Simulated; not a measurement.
**CmB2 (Cmmm, relaxed from a AlB2 start): a single-point run**

Aim: a sound single-point run of CmB2 (Cmmm, relaxed from a AlB2 start). The structure is shown as the input types it.

Program: an electronic-structure code. Level of theory: DFT PBE, scalar-relativistic, plane waves, PAW. These are calculated values, not measurements.

## (1) The starting structure

The structure is orthorhombic, space group Cmmm (No. 65). Conventional cell: a = 3.267 Å, b = 5.601 Å, c = 4.005 Å, α = 90.00°, β = 90.00°, γ = 90.00°. Around Cm (site symmetry mmm) lie 12 B at 2.74 to 2.75 Å. Around B (site symmetry m2m) lie 3 B at 1.86 to 1.89 Å.

As a file:

```cif
data_structure
_symmetry_space_group_name_H-M 'P 1'
_symmetry_Int_Tables_number 1
_cell_length_a 3.2670
_cell_length_b 5.1525
_cell_length_c 8.0090
_cell_angle_alpha 38.995
_cell_angle_beta 90.000
_cell_angle_gamma 108.483
_cell_volume 73.28
loop_
_atom_site_label
_atom_site_type_symbol
_atom_site_fract_x
_atom_site_fract_y
_atom_site_fract_z
_atom_site_occupancy
Cm1 Cm 0.00000 0.00000 0.00000 1
B1 B 0.33426 0.66853 0.91574 1
B2 B 0.66574 0.33147 0.08426 1
Cm2 Cm 0.00000 0.00000 0.50000 1
B3 B 0.33426 0.66853 0.41574 1
B4 B 0.66574 0.33147 0.58426 1
```

## (2) Input and run

input.yaml reads:

```yaml
crystal:
  lattice:
    - [3.266973217, 5.000004351079e-11, 1.560706508739e-22]
    - [-1.633486608543, 2.80069544805, 4.004500409617]
    - [3.826241406119e-22, -5.00003606386e-11, 8.0090008192]
  atoms:
    - { symbol: Cm, position: [0.0, 0.0, 1.0], spin: 7.0 }
    - { symbol: B, position: [0.3342643767, 0.6685287534, 0.9157356253] }
    - { symbol: B, position: [0.6657356233, 0.3314712466, 0.0842643747] }
    - { symbol: Cm, position: [0.0, 0.0, 0.5], spin: -7.0 }
    - { symbol: B, position: [0.3342643767, 0.6685287534, 0.4157356213] }
    - { symbol: B, position: [0.6657356233, 0.3314712466, 0.5842643787] }
basis:
  ecutwfc: 420
  ecutrho_ratio: 4
kpoints:
  mp_grid: { grid: [12, 12, 12] }
hamiltonian:
  xc: pbe
scf:
  Occupations: { method: gaussian, width: 0.05 }
  max_iter: 60
output:
  forces: true
  stress: true
magnetization:
  spin_polarized: true
```

Started as:

```console
$ dft run input.yaml --threads 2 --pin off --max-ram 3072MiB --backend cpu --events-out ev --progress --plain --runs-dir out
```

The program printed:

```text
Error: YAML parse error: error: line 21 column 3: unknown field `Occupations`, expected one of max_iter, algorithm, n_extra_bands, self_checks, convergence, lower_state_search, omitted_lower_state_checks, lower_solution_reach, mixing, occupations, eigensolver, initial_density, exx
  --> <input>:21:3
   |
19 |   xc: pbe
20 | scf:
21 |   Occupations: { method: gaussian, width: 0.05 }
   |   ^ unknown field `Occupations`, expected one of max_iter, algorithm, n_extra_bands, self_checks, convergence, lower_state_search, omitted_lower_state_checks, lower_solution_reach, mixing, occupations, eigensolver, initial_density, exx
22 |   max_iter: 60
23 | output:
   |
```

Run time: 0.03 s. Hardware: 2 threads of Intel Xeon Platinum 8259CL at 2.50GHz (Skylake/Cascade Lake), shared host; peak memory 0.03 GiB.

## (3) What went wrong

The program refused the input before any cycle. The line that matters: «line 21 column 3: unknown field `Occupations`, expected one of max_iter, algorithm, n_extra_bands, self_checks, convergence, ...»

The parser met a name that isn't among its keywords: a slip in spelling.

The cure: spell the key as the program lists it.

## (4) Outcome

| quantity | value |
| --- | --- |
| ending | refused |
| cause | a misspelt key |

What this shows: Nothing from this run should be quoted.
